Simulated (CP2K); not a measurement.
# CH3I (methyl iodide) at PM6

What is the vertical electron affinity of CH3I (methyl iodide) at PM6? 

Program for the calculation: CP2K 2026.2.

2 further runs of the same task are left out: 2 set aside as unsound or not needed.

## 1. The structure to begin with

The species is CH3I (5 atoms), meant as a singlet with charge 0. SMILES: `CI`. The shape is that of a GFN2-xTB optimisation.

Bond lengths: C1–I2 2.143 Å, C1–H3 1.083 Å, C1–H4 1.083 Å, C1–H5 1.083 Å. Angles: I2–C1–H3 108.2°, I2–C1–H4 108.2°, I2–C1–H5 108.2°, H3–C1–H4 110.7°, H3–C1–H5 110.7°, H4–C1–H5 110.7°.

## 2. Energy and gradient at PM6

molecule.inp reads:

```
&GLOBAL
 PROJECT_NAME molecule
 RUN_TYPE ENERGY_FORCE
 PRINT_LEVEL MEDIUM
&END GLOBAL

&FORCE_EVAL
 METHOD Quickstep
 &DFT
  CHARGE 0
  MULTIPLICITY 1
  ! Quickstep
  &QS
   METHOD PM6
   EPS_DEFAULT 1.0E-10
   &SE
    &COULOMB
     CUTOFF [angstrom] 50
     RC_RANGE [angstrom] 0
    &END COULOMB
    &EXCHANGE
     CUTOFF [angstrom] 50
     RC_RANGE [angstrom] 0
    &END EXCHANGE
   &END SE
  &END QS
  &POISSON
   PERIODIC NONE
   POISSON_SOLVER ANALYTIC
  &END POISSON
  &SCF
   SCF_GUESS ATOMIC
   EPS_SCF 1.0E-07
   MAX_SCF 100
   ADDED_MOS 4
   &DIAGONALIZATION
    ALGORITHM STANDARD
   &END DIAGONALIZATION
   &MIXING
    METHOD DIRECT_P_MIXING
    ALPHA 0.4
   &END MIXING
  &END SCF
  &PRINT
   &MOMENTS
    PERIODIC F
    REFERENCE COM
    MAX_MOMENT 1
   &END MOMENTS
   &MO ON
    ENERGIES T
    OCCUPATION_NUMBERS T
    NDIGITS 6
    &EACH
     QS_SCF 0
    &END EACH
    ADD_LAST NUMERIC
   &END MO
   &HIRSHFELD OFF
   &END HIRSHFELD
  &END PRINT
 &END DFT
 &SUBSYS
  &CELL
   ABC [angstrom] 11.7 12.3 12.4
   PERIODIC NONE
  &END CELL
  &COORD
   SCALED T
   C    0.50643718   0.46744065   0.51864153
   I    0.54189786   0.59190488   0.40242863
   H    0.57466624   0.40809512   0.51519798
   H    0.50251752   0.50486829   0.59757137
   H    0.42533376   0.43043577   0.49818266
  &END COORD
 &END SUBSYS
 ! extra output
 &PRINT
  &FORCES ON
  &END FORCES
 &END PRINT
&END FORCE_EVAL
```

Started as:

```sh
OMP_NUM_THREADS=1 cp2k.psmp -i molecule.inp > molecule.out 2>&1
```

Output:

```text
CP2K| version string:                                       CP2K version 2026.2
[...]
 GLOBAL| Method name                                                        CP2K
[...]
 GLOBAL| Run type                                                   ENERGY_FORCE
[...]
                             - Atoms:                                          5
[...]
                             - Spherical basis functions:                     16
[...]
 Number of electrons:                                                         14
[...]
     1 P_Mix/Diag. 0.40E+00    0.0     0.72176176       -12.7032166093 -1.27E+01
[...]
    17 DIIS/Diag.  0.44E-07    0.0     0.00000008       -15.1420616896 -1.24E-14
  *** SCF run converged in    17 steps ***
  Core-core repulsion energy [eV]:                            406.74658203966197
  Core Hamiltonian energy [eV]:                              -668.11795716389815
  Two-electron integral energy [eV]:                         -301.33015578443855
  Electronic energy [eV]:                                    -818.78303505611746
  Total energy [eV]:                                         -412.03645301645543
  Atomic reference energy [eV]:                               412.36627108676277
  Heat of formation [kcal/mol]:                                 7.60578598875116
[...]
 SE_DIPOLE| Moment [Debye]          0.23407639       0.86336252      -0.81281970
 SE_DIPOLE| Derivative [a.u.]       0.00000000       0.00000000       0.00000000
 ENERGY| Total FORCE_EVAL ( QS ) energy [hartree]            -15.142061689640229
 FORCES| Atomic forces [hartree/bohr]
 FORCES|   Atom     x               y               z               |f|
 FORCES|      1  1.52955238E-03  5.69758233E-03 -5.35296636E-03   7.96594149E-03
 FORCES|      2 -2.22058172E-04 -8.15972882E-04  7.65092032E-04   1.14038914E-03
 FORCES|      3  1.97715103E-03 -2.99486379E-03  7.76073244E-04   3.67159706E-03
 FORCES|      4 -3.82011344E-04  3.33375341E-04  3.63009473E-03   3.66533212E-03
 FORCES|      5 -2.90263390E-03 -2.22012100E-03  1.81706349E-04   3.65885747E-03
 FORCES| Sum     1.11022302E-16 -4.57966998E-16  3.81639165E-17
 FORCES| Total atomic force                                       4.72775007E-16
[...]
```

It took 0.86 s on 1 thread of Intel Xeon 6975P-C (Granite Rapids), shared host; peak memory 0.19 GiB.

## 3. The doublet anion at the same level

gas.inp reads:

```
&GLOBAL
    PROJECT gas
    RUN_TYPE ENERGY_FORCE
    PRINT_LEVEL MEDIUM
&END GLOBAL
&FORCE_EVAL
    METHOD QUICKSTEP
    &DFT
        CHARGE -1
        MULTIPLICITY 2
        UNRESTRICTED_KOHN_SHAM T
        # Quickstep
        &QS
            METHOD PM6
            EPS_DEFAULT 1.0E-10
            &SE
                &COULOMB
                    CUTOFF [angstrom] 50
                    RC_RANGE [angstrom] 0
                &END COULOMB
                &EXCHANGE
                    CUTOFF [angstrom] 50
                    RC_RANGE [angstrom] 0
                &END EXCHANGE
            &END SE
        &END QS
        &POISSON
            PERIODIC NONE
            POISSON_SOLVER ANALYTIC
        &END POISSON
        &SCF
            SCF_GUESS ATOMIC
            EPS_SCF 1.0E-07
            MAX_SCF 80
            ADDED_MOS 8
            &DIAGONALIZATION
                ALGORITHM STANDARD
            &END DIAGONALIZATION
            &MIXING
                METHOD DIRECT_P_MIXING
                ALPHA 0.4
            &END MIXING
        &END SCF
        &PRINT
            &MOMENTS
                PERIODIC F
                REFERENCE COM
                MAX_MOMENT 1
            &END MOMENTS
            &MO ON
                ENERGIES T
                OCCUPATION_NUMBERS T
                NDIGITS 6
                &EACH
                    QS_SCF 0
                &END EACH
                ADD_LAST NUMERIC
            &END MO
            &HIRSHFELD OFF
            &END HIRSHFELD
        &END PRINT
    &END DFT
    &SUBSYS
        # vacuum box
        &CELL
            ABC 11.7 12.3 12.4
            PERIODIC NONE
        &END CELL
        &COORD
            SCALED T
            C    0.50643718   0.46744065   0.51864153
            I    0.54189786   0.59190488   0.40242863
            H    0.57466624   0.40809512   0.51519798
            H    0.50251752   0.50486829   0.59757137
            H    0.42533376   0.43043577   0.49818266
        &END COORD
    &END SUBSYS
    &PRINT
        &FORCES ON
        &END FORCES
    &END PRINT
&END FORCE_EVAL
```

Started as:

```sh
OMP_NUM_THREADS=1 cp2k.psmp -i gas.inp -o gas.out
```

Output:

```text
CP2K| version string:                                       CP2K version 2026.2
[...]
 GLOBAL| Method name                                                        CP2K
[...]
 GLOBAL| Run type                                                   ENERGY_FORCE
[...]
                             - Atoms:                                          5
[...]
                             - Spherical basis functions:                     16
[...]
 Number of electrons:                                                          8
[...]
     1 P_Mix/Diag. 0.40E+00    0.0     0.37854322       -11.4899169738 -1.15E+01
[...]
    18 DIIS/Diag.  0.10E-06    0.0     0.00000008       -15.1823309003  1.58E-13
  *** SCF run converged in    18 steps ***
  Core-core repulsion energy [eV]:                            406.74658203966197
  Core Hamiltonian energy [eV]:                              -707.86342330636330
  Two-electron integral energy [eV]:                         -224.03078539962203
  Electronic energy [eV]:                                    -819.87881600617425
  Total energy [eV]:                                         -413.13223396651227
  Atomic reference energy [eV]:                               412.36627108676277
  Heat of formation [kcal/mol]:                               -17.66352502540141
[...]
 SE_DIPOLE| Moment [Debye]         -0.34996921      -1.29149437       1.21552965
 SE_DIPOLE| Derivative [a.u.]       0.00000000       0.00000000       0.00000000
 ENERGY| Total FORCE_EVAL ( QS ) energy [hartree]            -15.182330900343951
 FORCES| Atomic forces [hartree/bohr]
 FORCES|   Atom     x               y               z               |f|
 FORCES|      1 -7.19696976E-03 -2.65020546E-02  2.49574004E-02   3.71083159E-02
 FORCES|      2  4.89669649E-03  1.80710105E-02 -1.70124716E-02   2.52974949E-02
 FORCES|      3 -4.05441080E-03  5.53317110E-03 -1.13910058E-03   6.95354438E-03
 FORCES|      4  6.56554909E-04 -1.10743578E-03 -6.83979180E-03   6.95990159E-03
 FORCES|      5  5.69812916E-03  4.00530879E-03  3.39635933E-05   6.96507918E-03
 FORCES| Sum     9.02056208E-17  8.32667268E-17  1.17961196E-16
 FORCES| Total atomic force                                       1.70250538E-16
[...]
```

It took 0.9 s on 1 thread of Intel Xeon 6975P-C (Granite Rapids), shared host; peak memory 0.19 GiB.

## 4. Results

At PM6:

| quantity | value |
| --- | --- |
| singlet CH3I: total energy | -15.14206 Eh |
| singlet CH3I: dipole moment | 1.21 D |
| singlet CH3I: HOMO energy | -9.89 eV |
| singlet CH3I: LUMO energy | -0.87 eV |
| singlet CH3I: HOMO–LUMO gap | 9.02 eV |
| singlet CH3I: heat of formation | 7.6 kcal/mol |
| singlet CH3I: largest force on an atom | 0.410 eV/Å |
| doublet anion: total energy | -15.18233 Eh |
| doublet anion: HOMO energy (highest over α and β) | -1.30 eV |
| doublet anion: LUMO energy (lowest over α and β) | 7.63 eV |
| doublet anion: heat of formation at this unrelaxed shape | -17.7 kcal/mol |
| doublet anion: largest force on an atom | 1.908 eV/Å |
| vertical electron affinity (to the doublet anion) | 1.096 eV |

What this shows: At fixed nuclei the extra electron is bound by 1.10 eV (106 kJ/mol). The largest force (singlet CH3I) is 0.41 eV/Å: the shape isn't a stationary point for this species at this level. A minimal valence basis can't be trusted even for the sign of an electron affinity.
